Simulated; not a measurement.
# Mo8C3: a short molecular-dynamics run

Aim: set Mo8C3 (a defect cell, 11 atoms, not relaxed) in motion for 20 steps of 0.5 fs at constant energy, with velocities drawn for 100 K, and see how temperature, energy and positions respond.

Program: an electronic-structure code. Level of theory: DFT PBEsol, plane waves, PAW, scalar-relativistic, no spin polarisation. These are calculated values, not measurements.

## Step 1: The system as given

The cell holds 11 atoms (C3Mo8): a = 4.608 Å, b = 5.852 Å, c = 5.030 Å, α = 90.06°, β = 89.38°, γ = 89.83°.

Structure file:

```xyz
11
Lattice="4.6079 0.0070 0.0249 0.0089 5.8523 -0.0033 0.0274 -0.0028 5.0295" Properties=species:S:1:pos:R:3 pbc="T T T"
C     2.3457    0.7857    3.7412
C     4.5201    3.6822    3.7493
C     2.3486    5.1576    1.1477
Mo    1.0870    0.7090    0.3687
Mo    1.1808    2.2395    2.9983
Mo    3.4622    2.1761    4.6428
Mo    3.5163    0.6686    2.1369
Mo    3.5368    5.2263    4.6533
Mo    3.3861    3.6885    2.1583
Mo    1.2193    3.6192    0.4277
Mo    1.1423    5.0499    2.8904
```

## Step 2: The run

Input file input.yaml:

```yaml
crystal:
  lattice:
    - [4.607863, 0.006988, 0.024917]
    - [0.008892, 5.852344, -0.003273]
    - [0.027417, -0.002831, 5.029544]
  atoms:
    - { symbol: C, position: [0.504403, 0.134014, 0.741436] }
    - { symbol: C, position: [0.975335, 0.62837, 0.741023] }
    - { symbol: C, position: [0.50664, 0.880789, 0.226247] }
    - { symbol: Mo, position: [0.235241, 0.120899, 0.072222] }
    - { symbol: Mo, position: [0.251978, 0.382651, 0.595147] }
    - { symbol: Mo, position: [0.745177, 0.371393, 0.919661] }
    - { symbol: Mo, position: [0.760383, 0.113543, 0.421176] }
    - { symbol: Mo, position: [0.760349, 0.892572, 0.922012] }
    - { symbol: Mo, position: [0.731096, 0.629601, 0.425913] }
    - { symbol: Mo, position: [0.262928, 0.618145, 0.084145] }
    - { symbol: Mo, position: [0.24282, 0.862873, 0.574039] }
kpoints:
  mp_grid: { grid: [3, 3, 3] }
magnetization:
  spin_polarized: false
scf:
  occupations: { method: gaussian, width: 0.1 }
hamiltonian:
  pseudopotentials: { kind: paw }
  xc: pbesol
basis:
  ecutwfc: 420
md:
  timestep: 0.5
  n_steps: 20
  ensemble: nve
  temperature: 100.0
  initial_velocities: maxwell_boltzmann
  seed: 74529
```

Started as:

```console
$ dft run input.yaml --threads 2 --pin off --max-ram 2560MiB --backend cpu --events-out ev --progress --plain --runs-dir out
```

Log:

```text
Warning: md: disabling space-group detection — thermal motion breaks the input geometry's symmetry, so no spatial operation reduces the k-mesh or symmetrises the density; time reversal is kept, so that k and −k are solved as one point where they differ and the mesh holds both, and exact exchange and, on two spinor components, a DFT+U term hold to it where the run has them: on two components no moment then forms, and a state that bears one, which a typed moment (crystal.atoms[].spin; refused beside efield: under a hybrid functional) reaches, can lie lower, under hf by electronvolts; crystal.symmetry.detect: false (a key that needs symmetry detection or time reversal refuses this as the deck is read) with time_reversal: false beside it drops time reversal too
Warning: RAYON_NUM_THREADS=2 ignored (pool sized by the plan → 2); use --threads N
Engine: dft, aarch64-unknown-linux-gnu
Pseudopotentials: kind: paw
Pseudopotential: C, paw, valence charge 4, recommended cutoff 420 eV (normal), C.paw
Pseudopotential: Mo, paw, valence charge 14, recommended cutoff 420 eV (normal), Mo.paw
Functional definition: PBEsol
  exchange = pbesol_x
  correlation = pbesol_c
Crystal: 11 atoms, lattice volume = 135.626 Å³
Basis set: ecut = 420 eV, 2659 PW (Γ), exchange–correlation on 64×80×72 points (8 copies of the dense FFT grid, shifted against one another)
Bands: 75, of which v1, the nominal top of the filled ones, is band 62 counted from 1 (61 counted from 0)
Symmetry: 1 space group operations
k-points: 14 of 27 (time reversal used)
Non-local potential: C, projectors of the file, l = 0: 2, l = 1: 2, l = 2: 1
Non-local potential: Mo, projectors of the file, l = 0: 3, l = 1: 2, l = 2: 2, l = 3: 1
PAW form: soft (Blöchl's): semilocal exchange-correlation on the pseudo side does not see the compensation charge
PAW frozen core: C, regenerated for the run's functional, and the local potential with it (the file was generated under x = pbe(κ = 0.804, μ = 0.2195149727645171), c = pbe(β = 0.06672455060314922))
PAW frozen core: Mo, regenerated for the run's functional, and the local potential with it (the file was generated under x = pbe(κ = 0.804, μ = 0.2195149727645171), c = pbe(β = 0.06672455060314922))
PAW one-centre angular grid: C, 110 points (default); XC on 64 Gauss nodes
PAW one-centre angular grid: Mo, 590 points (default); XC on 64 Gauss nodes
Initial density: superposition of atomic densities (neutral atoms: chi_scale 0, normalization atom), corrected by the library's trained network
Initial wavefunctions: pseudopotential atomic-orbital guess
Functional: x = pbesol(κ = 0.804, μ = 0.12345679012345678), c = pbesol(β = 0.046)
SCF iter   1: F=—  HF=-39919.743413 eV  |F-HF|=—  |Δ(HF+E_count)|=         —  Δρ=8.75e-3  dr2=8.70e-2  ethr=1.77e-3  ⟨swp⟩=5.1  Hψ=3620  notcnv=0
preconditioner: auto → Kerker (q_TF=auto, 2.688 Å⁻¹)  [metal: Δε(μ)=0.007 eV  Ē_g=6.002 eV  σ=0.100 eV  W_gap=0.04  n_scr=38 (ndim 8)  ℏωp=24.7 eV  f_vac=0.000  D(μ)=7.49/eV (n_scr^D=72)]
SCF iter   2: F=—  HF=-39919.730883 eV  |F-HF|=—  |Δ(HF+E_count)|=   1.25e-2  Δρ=4.55e-3  dr2=2.20e-2  ethr=7.02e-5  ⟨swp⟩=1.0  Hψ=1218  notcnv=0
SCF iter   3: F=—  HF=-39919.726580 eV  |F-HF|=—  |Δ(HF+E_count)|=   4.30e-3  Δρ=6.04e-4  dr2=4.94e-4  ethr=1.77e-5  ⟨swp⟩=2.0  Hψ=1397  notcnv=0
SCF iter   4: F=—  HF=-39919.726511 eV  |F-HF|=—  |Δ(HF+E_count)|=   6.93e-5  Δρ=1.25e-4  dr2=2.21e-5  ethr=3.98e-7  ⟨swp⟩=2.0  Hψ=1363  notcnv=0
SCF iter   5: F=—  HF=-39919.726488 eV  |F-HF|=—  |Δ(HF+E_count)|=   2.24e-5  Δρ=2.41e-5  dr2=8.92e-7  ethr=1.78e-8  ⟨swp⟩=2.0  Hψ=1395  notcnv=0
SCF iter   6: F=—  HF=-39919.726485 eV  |F-HF|=—  |Δ(HF+E_count)|=   2.78e-6  Δρ=5.43e-6  dr2=5.19e-8  ethr=7.19e-10  ⟨swp⟩=2.0  Hψ=1309  notcnv=0
SCF iter   7: F=-39919.726485 eV  HF=-39919.726485 eV  |F-HF|=9.97e-10  |Δ(HF+E_count)|=   1.21e-8  Δρ=1.10e-6  dr2=1.95e-9  ethr=8.87e-12  ⟨swp⟩=4.4  Hψ=3271  notcnv=0
SCF 1 converged in 7 iterations: F = -39919.726485 eV  dr2 = 1.95e-9
md step     0: t =     0.00 fs  T =   100.0 K  F+E_penalty+E_count = -39919.72648532 eV  E_kin = 0.129260 eV  conserved = -39919.59722533 eV  (7 SCF iters)
Initial density: handed on by an earlier stage of this run
Initial wavefunctions: those handed on with the density
iter 1 solved again at ethr=1.60e-7 eV; its pass at ethr=3.10e-3 eV (dr2=1.99e-4 eV) is discarded
SCF iter   1: F=—  HF=-39919.724413 eV  |F-HF|=—  |Δ(HF+E_count)|=         —  Δρ=3.32e-4  dr2=1.67e-4  ethr=1.60e-7  ⟨swp⟩=2.9  Hψ=4680  notcnv=0
preconditioner: auto → Kerker (q_TF=auto, 2.688 Å⁻¹)  [metal: Δε(μ)=0.010 eV  Ē_g=6.006 eV  σ=0.100 eV  W_gap=0.06  n_scr=38 (ndim 8)  ℏωp=24.7 eV  f_vac=0.000  D(μ)=7.51/eV (n_scr^D=72)]
SCF iter   2: F=—  HF=-39919.724378 eV  |F-HF|=—  |Δ(HF+E_count)|=   3.53e-5  Δρ=1.87e-4  dr2=5.37e-5  ethr=1.34e-7  ⟨swp⟩=1.7  Hψ=1067  notcnv=0
SCF iter   3: F=—  HF=-39919.724340 eV  |F-HF|=—  |Δ(HF+E_count)|=   3.78e-5  Δρ=1.98e-5  dr2=4.85e-7  ethr=4.33e-8  ⟨swp⟩=2.0  Hψ=1464  notcnv=0
SCF iter   4: F=—  HF=-39919.724341 eV  |F-HF|=—  |Δ(HF+E_count)|=   8.60e-7  Δρ=5.26e-6  dr2=2.44e-8  ethr=3.91e-10  ⟨swp⟩=2.0  Hψ=1474  notcnv=0
iter 5 did not close the SCF: its close was put off for the readings that it lacked (scf_convergence_deferred on its scf_iter line)
SCF iter   5: F=-39919.724341 eV  HF=-39919.724341 eV  |F-HF|=4.87e-10  |Δ(HF+E_count)|=   4.59e-9  Δρ=8.22e-7  dr2=9.37e-10  ethr=1.97e-11  ⟨swp⟩=2.1  Hψ=1504  notcnv=0
SCF iter   6: F=-39919.724341 eV  HF=-39919.724341 eV  |F-HF|=2.91e-11  |Δ(HF+E_count)|=  2.11e-10  Δρ=1.73e-7  dr2=4.91e-11  ethr=1.00e-12  ⟨swp⟩=2.0  Hψ=2947  notcnv=0
SCF 2 converged in 6 iterations: F = -39919.724341 eV  dr2 = 4.91e-11
md step     1: t =     0.50 fs  T =    98.3 K  F+E_penalty+E_count = -39919.72434061 eV  E_kin = 0.127118 eV  conserved = -39919.59722292 eV  (6 SCF iters)
iter 1 solved again at ethr=1.56e-7 eV; its pass at ethr=3.10e-3 eV (dr2=1.94e-4 eV) is discarded
SCF iter   1: F=—  HF=-39919.725660 eV  |F-HF|=—  |Δ(HF+E_count)|=         —  Δρ=3.28e-4  dr2=1.63e-4  ethr=1.56e-7  ⟨swp⟩=3.1  Hψ=4748  notcnv=0
SCF iter   2: F=—  HF=-39919.725625 eV  |F-HF|=—  |Δ(HF+E_count)|=   3.54e-5  Δρ=1.84e-4  dr2=5.27e-5  ethr=1.31e-7  ⟨swp⟩=1.8  Hψ=1071  notcnv=0
SCF iter   3: F=—  HF=-39919.725588 eV  |F-HF|=—  |Δ(HF+E_count)|=   3.67e-5  Δρ=1.94e-5  dr2=4.71e-7  ethr=4.25e-8  ⟨swp⟩=2.0  Hψ=1466  notcnv=0
SCF iter   4: F=—  HF=-39919.725588 eV  |F-HF|=—  |Δ(HF+E_count)|=   4.41e-7  Δρ=5.20e-6  dr2=2.55e-8  ethr=3.80e-10  ⟨swp⟩=2.0  Hψ=1474  notcnv=0
iter 5 did not close the SCF: its close was put off for the readings that it lacked (scf_convergence_deferred on its scf_iter line)
SCF iter   5: F=-39919.725588 eV  HF=-39919.725588 eV  |F-HF|=5.17e-10  |Δ(HF+E_count)|=   5.09e-9  Δρ=8.19e-7  dr2=9.91e-10  ethr=2.06e-11  ⟨swp⟩=2.0  Hψ=1408  notcnv=0
SCF iter   6: F=-39919.725588 eV  HF=-39919.725588 eV  |F-HF|=2.91e-11  |Δ(HF+E_count)|=  1.96e-10  Δρ=1.82e-7  dr2=5.39e-11  ethr=1.00e-12  ⟨swp⟩=2.0  Hψ=2919  notcnv=0
SCF 3 converged in 6 iterations: F = -39919.725588 eV  dr2 = 5.39e-11
md step     2: t =     1.00 fs  T =    99.3 K  F+E_penalty+E_count = -39919.72558758 eV  E_kin = 0.128363 eV  conserved = -39919.59722434 eV  (6 SCF iters)
iter 1 solved again at ethr=1.39e-7 eV; its pass at ethr=3.10e-3 eV (dr2=1.72e-4 eV) is discarded
SCF iter   1: F=—  HF=-39919.730277 eV  |F-HF|=—  |Δ(HF+E_count)|=         —  Δρ=3.32e-4  dr2=1.68e-4  ethr=1.39e-7  ⟨swp⟩=1.0  Hψ=3564  notcnv=0
preconditioner: auto → Kerker (q_TF=auto, 2.688 Å⁻¹)  [metal: Δε(μ)=0.010 eV  Ē_g=6.005 eV  σ=0.100 eV  W_gap=0.06  n_scr=38 (ndim 8)  ℏωp=24.7 eV  f_vac=0.000  D(μ)=7.51/eV (n_scr^D=72)]
SCF iter   2: F=—  HF=-39919.730244 eV  |F-HF|=—  |Δ(HF+E_count)|=   3.28e-5  Δρ=1.88e-4  dr2=5.64e-5  ethr=1.36e-7  ⟨swp⟩=1.5  Hψ=1057  notcnv=0
SCF iter   3: F=—  HF=-39919.730203 eV  |F-HF|=—  |Δ(HF+E_count)|=   4.08e-5  Δρ=1.90e-5  dr2=3.56e-7  ethr=4.54e-8  ⟨swp⟩=2.0  Hψ=1470  notcnv=0
SCF iter   4: F=—  HF=-39919.730203 eV  |F-HF|=—  |Δ(HF+E_count)|=   7.59e-8  Δρ=4.52e-6  dr2=2.37e-8  ethr=2.87e-10  ⟨swp⟩=2.0  Hψ=1455  notcnv=0
iter 5 did not close the SCF: its close was put off for the readings that it lacked (scf_convergence_deferred on its scf_iter line)
SCF iter   5: F=-39919.730203 eV  HF=-39919.730203 eV  |F-HF|=5.68e-10  |Δ(HF+E_count)|=   4.99e-9  Δρ=7.50e-7  dr2=9.87e-10  ethr=1.91e-11  ⟨swp⟩=2.0  Hψ=1460  notcnv=0
SCF iter   6: F=-39919.730203 eV  HF=-39919.730203 eV  |F-HF|=3.64e-11  |Δ(HF+E_count)|=  1.82e-10  Δρ=1.95e-7  dr2=5.97e-11  ethr=1.00e-12  ⟨swp⟩=2.0  Hψ=3136  notcnv=0
SCF 4 converged in 6 iterations: F = -39919.730203 eV  dr2 = 5.97e-11
md step     3: t =     1.50 fs  T =   102.9 K  F+E_penalty+E_count = -39919.73020320 eV  E_kin = 0.132974 eV  conserved = -39919.59722955 eV  (6 SCF iters)
iter 1 solved again at ethr=1.55e-7 eV; its pass at ethr=3.10e-3 eV (dr2=1.92e-4 eV) is discarded
SCF iter   1: F=—  HF=-39919.738186 eV  |F-HF|=—  |Δ(HF+E_count)|=         —  Δρ=3.47e-4  dr2=1.88e-4  ethr=1.55e-7  ⟨swp⟩=1.0  Hψ=3566  notcnv=0
SCF iter   2: F=—  HF=-39919.738148 eV  |F-HF|=—  |Δ(HF+E_count)|=   3.80e-5  Δρ=1.96e-4  dr2=6.25e-5  ethr=1.52e-7  ⟨swp⟩=1.6  Hψ=1058  notcnv=0
SCF iter   3: F=—  HF=-39919.738104 eV  |F-HF|=—  |Δ(HF+E_count)|=   4.40e-5  Δρ=1.99e-5  dr2=4.45e-7  ethr=5.04e-8  ⟨swp⟩=2.0  Hψ=1470  notcnv=0
SCF iter   4: F=—  HF=-39919.738104 eV  |F-HF|=—  |Δ(HF+E_count)|=   1.46e-7  Δρ=5.01e-6  dr2=2.92e-8  ethr=3.59e-10  ⟨swp⟩=2.0  Hψ=1470  notcnv=0
iter 5 did not close the SCF: its close was put off for the readings that it lacked (scf_convergence_deferred on its scf_iter line)
SCF iter   5: F=-39919.738104 eV  HF=-39919.738104 eV  |F-HF|=6.77e-10  |Δ(HF+E_count)|=   6.35e-9  Δρ=8.31e-7  dr2=1.19e-9  ethr=2.36e-11  ⟨swp⟩=2.0  Hψ=1450  notcnv=0
SCF iter   6: F=-39919.738104 eV  HF=-39919.738104 eV  |F-HF|=4.37e-11  |Δ(HF+E_count)|=  2.33e-10  Δρ=2.12e-7  dr2=6.96e-11  ethr=1.00e-12  ⟨swp⟩=2.0  Hψ=3034  notcnv=0
SCF 5 converged in 6 iterations: F = -39919.738104 eV  dr2 = 6.96e-11
md step     4: t =     2.00 fs  T =   109.0 K  F+E_penalty+E_count = -39919.73810376 eV  E_kin = 0.140865 eV  conserved = -39919.59723845 eV  (6 SCF iters)
iter 1 solved again at ethr=1.83e-12 eV; its pass at ethr=3.10e-3 eV (dr2=2.27e-9 eV) is discarded
SCF iter   1: F=—  HF=-39919.749169 eV  |F-HF|=—  |Δ(HF+E_count)|=         —  Δρ=1.39e-6  dr2=2.11e-9  ethr=1.83e-12  ⟨swp⟩=2.1  Hψ=3441  notcnv=0
SCF iter   2: F=-39919.749147 eV  HF=-39919.749147 eV  |F-HF|=2.62e-10  |Δ(HF+E_count)|=   2.18e-5  Δρ=7.20e-7  dr2=4.47e-10  ethr=1.70e-12  ⟨swp⟩=4.0  Hψ=3204  notcnv=0
SCF 6 converged in 2 iterations: F = -39919.749147 eV  dr2 = 4.47e-10
md step     5: t =     2.50 fs  T =   117.5 K  F+E_penalty+E_count = -39919.74914679 eV  E_kin = 0.151896 eV  conserved = -39919.59725082 eV  (2 SCF iters)
SCF iter   1: F=—  HF=-39919.763134 eV  |F-HF|=—  |Δ(HF+E_count)|=         —  Δρ=3.39e-6  dr2=1.06e-8  ethr=8.87e-11  ⟨swp⟩=2.0  Hψ=1456  notcnv=0  defer=18
preconditioner: auto → Kerker (q_TF=auto, 2.688 Å⁻¹)  [metal: Δε(μ)=0.009 eV  Ē_g=6.005 eV  σ=0.100 eV  W_gap=0.05  n_scr=38 (ndim 8)  ℏωp=24.7 eV  f_vac=0.000  D(μ)=7.52/eV (n_scr^D=72)]
```

## Step 3: The log goes on

The log, continued:

```text
SCF iter   2: F=-39919.763134 eV  HF=-39919.763134 eV  |F-HF|=1.92e-9  |Δ(HF+E_count)|=   1.91e-9  Δρ=1.88e-6  dr2=3.16e-9  ethr=8.57e-12  ⟨swp⟩=4.0  Hψ=2444  notcnv=0
SCF 7 converged in 2 iterations: F = -39919.763134 eV  dr2 = 3.16e-9
md step     6: t =     3.00 fs  T =   128.3 K  F+E_penalty+E_count = -39919.76313426 eV  E_kin = 0.165868 eV  conserved = -39919.59726638 eV  (2 SCF iters)
SCF iter   1: F=—  HF=-39919.779817 eV  |F-HF|=—  |Δ(HF+E_count)|=         —  Δρ=5.10e-6  dr2=2.49e-8  ethr=8.87e-11  ⟨swp⟩=2.0  Hψ=1455  notcnv=0  defer=29
preconditioner: auto → Kerker (q_TF=auto, 2.688 Å⁻¹)  [metal: Δε(μ)=0.009 eV  Ē_g=6.004 eV  σ=0.100 eV  W_gap=0.05  n_scr=38 (ndim 8)  ℏωp=24.7 eV  f_vac=0.000  D(μ)=7.53/eV (n_scr^D=72)]
SCF iter   2: F=-39919.779817 eV  HF=-39919.779817 eV  |F-HF|=4.55e-9  |Δ(HF+E_count)|=   4.64e-9  Δρ=2.86e-6  dr2=7.64e-9  ethr=8.87e-12  ⟨swp⟩=3.0  Hψ=3193  notcnv=0
SCF 8 converged in 2 iterations: F = -39919.779817 eV  dr2 = 7.64e-9
md step     7: t =     3.50 fs  T =   141.2 K  F+E_penalty+E_count = -39919.77981730 eV  E_kin = 0.182533 eV  conserved = -39919.59728479 eV  (2 SCF iters)
SCF iter   1: F=—  HF=-39919.798902 eV  |F-HF|=—  |Δ(HF+E_count)|=         —  Δρ=5.45e-6  dr2=2.89e-8  ethr=2.01e-10  ⟨swp⟩=1.6  Hψ=1342  notcnv=0  defer=38
preconditioner: auto → Kerker (q_TF=auto, 2.688 Å⁻¹)  [metal: Δε(μ)=0.008 eV  Ē_g=6.004 eV  σ=0.100 eV  W_gap=0.04  n_scr=38 (ndim 8)  ℏωp=24.7 eV  f_vac=0.000  D(μ)=7.54/eV (n_scr^D=72)]
SCF iter   2: F=-39919.798902 eV  HF=-39919.798902 eV  |F-HF|=5.23e-9  |Δ(HF+E_count)|=   5.36e-9  Δρ=3.08e-6  dr2=9.07e-9  ethr=8.87e-12  ⟨swp⟩=3.0  Hψ=3305  notcnv=0
SCF 9 converged in 2 iterations: F = -39919.798902 eV  dr2 = 9.07e-9
md step     8: t =     4.00 fs  T =   156.0 K  F+E_penalty+E_count = -39919.79890195 eV  E_kin = 0.201596 eV  conserved = -39919.59730560 eV  (2 SCF iters)
[... from here on, the SCF cycles and remarks between the steps are left out ...]
md step     9: t =     4.50 fs  T =   172.3 K  F+E_penalty+E_count = -39919.82005594 eV  E_kin = 0.222728 eV  conserved = -39919.59732832 eV  (2 SCF iters)
md step    10: t =     5.00 fs  T =   190.0 K  F+E_penalty+E_count = -39919.84291626 eV  E_kin = 0.245564 eV  conserved = -39919.59735239 eV  (6 SCF iters)
md step    11: t =     5.50 fs  T =   208.7 K  F+E_penalty+E_count = -39919.86709718 eV  E_kin = 0.269720 eV  conserved = -39919.59737726 eV  (2 SCF iters)
md step    12: t =     6.00 fs  T =   228.1 K  F+E_penalty+E_count = -39919.89219865 eV  E_kin = 0.294796 eV  conserved = -39919.59740245 eV  (2 SCF iters)
md step    13: t =     6.50 fs  T =   247.9 K  F+E_penalty+E_count = -39919.91781463 eV  E_kin = 0.320387 eV  conserved = -39919.59742753 eV  (3 SCF iters)
md step    14: t =     7.00 fs  T =   267.7 K  F+E_penalty+E_count = -39919.94354142 eV  E_kin = 0.346089 eV  conserved = -39919.59745201 eV  (2 SCF iters)
md step    15: t =     7.50 fs  T =   287.4 K  F+E_penalty+E_count = -39919.96898553 eV  E_kin = 0.371510 eV  conserved = -39919.59747537 eV  (3 SCF iters)
md step    16: t =     8.00 fs  T =   306.6 K  F+E_penalty+E_count = -39919.99377114 eV  E_kin = 0.396274 eV  conserved = -39919.59749713 eV  (2 SCF iters)
md step    17: t =     8.50 fs  T =   324.9 K  F+E_penalty+E_count = -39920.01754680 eV  E_kin = 0.420030 eV  conserved = -39919.59751700 eV  (2 SCF iters)
md step    18: t =     9.00 fs  T =   342.3 K  F+E_penalty+E_count = -39920.03999149 eV  E_kin = 0.442457 eV  conserved = -39919.59753475 eV  (2 SCF iters)
md step    19: t =     9.50 fs  T =   358.4 K  F+E_penalty+E_count = -39920.06081985 eV  E_kin = 0.463270 eV  conserved = -39919.59755005 eV  (2 SCF iters)
iter 1 solved again at ethr=1.06e-6 eV; its pass at ethr=3.10e-3 eV (dr2=1.31e-3 eV) is discarded
SCF iter   1: F=—  HF=-39920.080152 eV  |F-HF|=—  |Δ(HF+E_count)|=         —  Δρ=8.36e-4  dr2=1.23e-3  ethr=1.06e-6  ⟨swp⟩=2.0  Hψ=4180  notcnv=0
preconditioner: auto → Kerker (q_TF=auto, 2.688 Å⁻¹)  [metal: Δε(μ)=0.011 eV  Ē_g=5.996 eV  σ=0.100 eV  W_gap=0.06  n_scr=38 (ndim 8)  ℏωp=24.7 eV  f_vac=0.000  D(μ)=7.71/eV (n_scr^D=80)]
SCF iter   2: F=—  HF=-39920.079929 eV  |F-HF|=—  |Δ(HF+E_count)|=   2.23e-4  Δρ=4.65e-4  dr2=4.05e-4  ethr=9.95e-7  ⟨swp⟩=1.0  Hψ=1050  notcnv=0
SCF iter   3: F=—  HF=-39920.079805 eV  |F-HF|=—  |Δ(HF+E_count)|=   1.25e-4  Δρ=4.77e-5  dr2=3.54e-6  ethr=3.26e-7  ⟨swp⟩=2.0  Hψ=1435  notcnv=0
SCF iter   4: F=—  HF=-39920.079787 eV  |F-HF|=—  |Δ(HF+E_count)|=   1.80e-5  Δρ=1.40e-5  dr2=2.23e-7  ethr=2.86e-9  ⟨swp⟩=2.0  Hψ=1473  notcnv=0
iter 5 did not close the SCF: its close was put off for the readings that it lacked (scf_convergence_deferred on its scf_iter line)
SCF iter   5: F=-39920.079787 eV  HF=-39920.079787 eV  |F-HF|=6.03e-9  |Δ(HF+E_count)|=   4.68e-8  Δρ=2.33e-6  dr2=9.94e-9  ethr=1.80e-10  ⟨swp⟩=2.0  Hψ=1452  notcnv=0
SCF iter   6: F=-39920.079787 eV  HF=-39920.079787 eV  |F-HF|=3.06e-10  |Δ(HF+E_count)|=   2.12e-9  Δρ=5.51e-7  dr2=5.31e-10  ethr=8.02e-12  ⟨swp⟩=2.0  Hψ=3401  notcnv=0
SCF 21 converged in 6 iterations: F = -39920.079787 eV  dr2 = 5.31e-10
md step    20: t =    10.00 fs  T =   373.1 K  F+E_penalty+E_count = -39920.07978651 eV  E_kin = 0.482224 eV  conserved = -39919.59756255 eV  (6 SCF iters)
SCF converged after 6 iterations
Free energy (F): -39920.079787 eV
Harris-Foulkes:  -39920.079787 eV  (|F-HF|=3.06e-10)
Internal energy: -39920.041277 eV  (E = F + TS)
E sigma→0 (E₀):  -39920.060532 eV
Entropy (-TS):   -0.038510 eV (-3.501 meV/atom)
Fermi energy:    20.982470 eV
--- Per-component energies (eV) ---
  E_band       = -308.170445
  E_kinetic    = 3828.389869
  E_local      = -6505.361714  (includes V_loc(G=0)·N_el)
  E_nonlocal   = 1237.318336
  E_hartree    = 2168.005193
  E_xc         = -1615.395133
  E_vxc        = -2023.051188  (∫ρ·V_xc dr)
  E_paw        = -25436.790210  (= ΣΔE_a)
  E_vpaw       = -1181.476730  (= ΣTr[D̂ρ^β])
  E_aug_tail   = 0.000302  (compensation charges beyond the density's cutoff)
  E_ewald      = -13597.945616
  E_core_change = 1.737696  (= ΣΔE_core)
  E_smearing   = -0.038510  (= −TS)
  E_closure    = -0.000000  (closes the sum)
  Σ components = -39920.079787   (vs F -39920.079787, Δ=0.00e0)
--- Forces (eV/Å), atoms counted from 1 ---
  atom   1  C     -0.25642575    -0.25468857     1.24941856
  atom   2  C      0.89703739    -0.15144277     0.07227486
  atom   3  C     -0.36580974    -0.06356308     0.47435949
  atom   4  Mo    -0.39047122     0.70262865     0.38761529
  atom   5  Mo     0.16476075    -0.44160605    -2.09794677
  atom   6  Mo    -0.21871874     0.82286692     0.94239770
  atom   7  Mo     0.73670750     1.46601672    -0.68959957
  atom   8  Mo    -0.13610448    -1.15508613    -0.28418152
  atom   9  Mo     0.75945088    -1.59192064    -0.77538333
  atom  10  Mo    -1.04397429    -0.44746676     0.19491006
  atom  11  Mo    -0.14645058     1.11426488     0.52613223
  max |Σ_I F_I| component: 3.17e-6 eV/Å
--- MD trajectory: 20 steps, t = 0.0 → 10.0 fs ---
  final state: T = 373.1 K   F+E_penalty+E_count = -39920.07978651 eV   E_kin = 0.482224 eV
  conserved energy: peak-to-peak 3.396e-4 eV (3.088e-5 eV/atom) over 10.0 fs
```

It took 90 s on 2 threads of Arm Neoverse V1, shared host; peak memory 0.51 GiB.

## Step 4: The trajectory

One step in 2; energies are changes from step 0; msd is the mean square displacement from the start, the centre of mass held:

| time (fs) | T (K) | potential energy change (meV/atom) | total energy change (meV/atom) | msd C (Å²) | msd Mo (Å²) |
| --- | --- | --- | --- | --- | --- |
| 0.0 | 100 | 0.0 | 0.00 | 0.000 | 0.000 |
| 1.0 | 99 | 0.1 | 0.00 | 0.000 | 0.000 |
| 2.0 | 109 | -1.1 | 0.00 | 0.000 | 0.000 |
| 3.0 | 128 | -3.3 | 0.00 | 0.000 | 0.000 |
| 4.0 | 156 | -6.6 | -0.01 | 0.001 | 0.000 |
| 5.0 | 190 | -10.6 | -0.01 | 0.001 | 0.000 |
| 6.0 | 228 | -15.1 | -0.02 | 0.001 | 0.000 |
| 7.0 | 268 | -19.7 | -0.02 | 0.002 | 0.000 |
| 8.0 | 307 | -24.3 | -0.02 | 0.003 | 0.000 |
| 9.0 | 342 | -28.5 | -0.03 | 0.005 | 0.000 |
| 10.0 | 373 | -32.1 | -0.03 | 0.006 | 0.000 |

time (fs), T (K) and a bar:
```
      0.0        100 
      0.5         98 
      1.0         99 
      1.5        103 
      2.0        109 #
      2.5        118 ##
      3.0        128 ###
      3.5        141 #####
      4.0        156 ######
      4.5        172 ########
      5.0        190 ##########
      5.5        209 ############
      6.0        228 ##############
      6.5        248 ################
      7.0        268 ##################
      7.5        287 #####################
      8.0        307 #######################
      8.5        325 #########################
      9.0        342 ###########################
      9.5        358 ############################
     10.0        373 ##############################
```

(Part 1 of 2 ends here.)
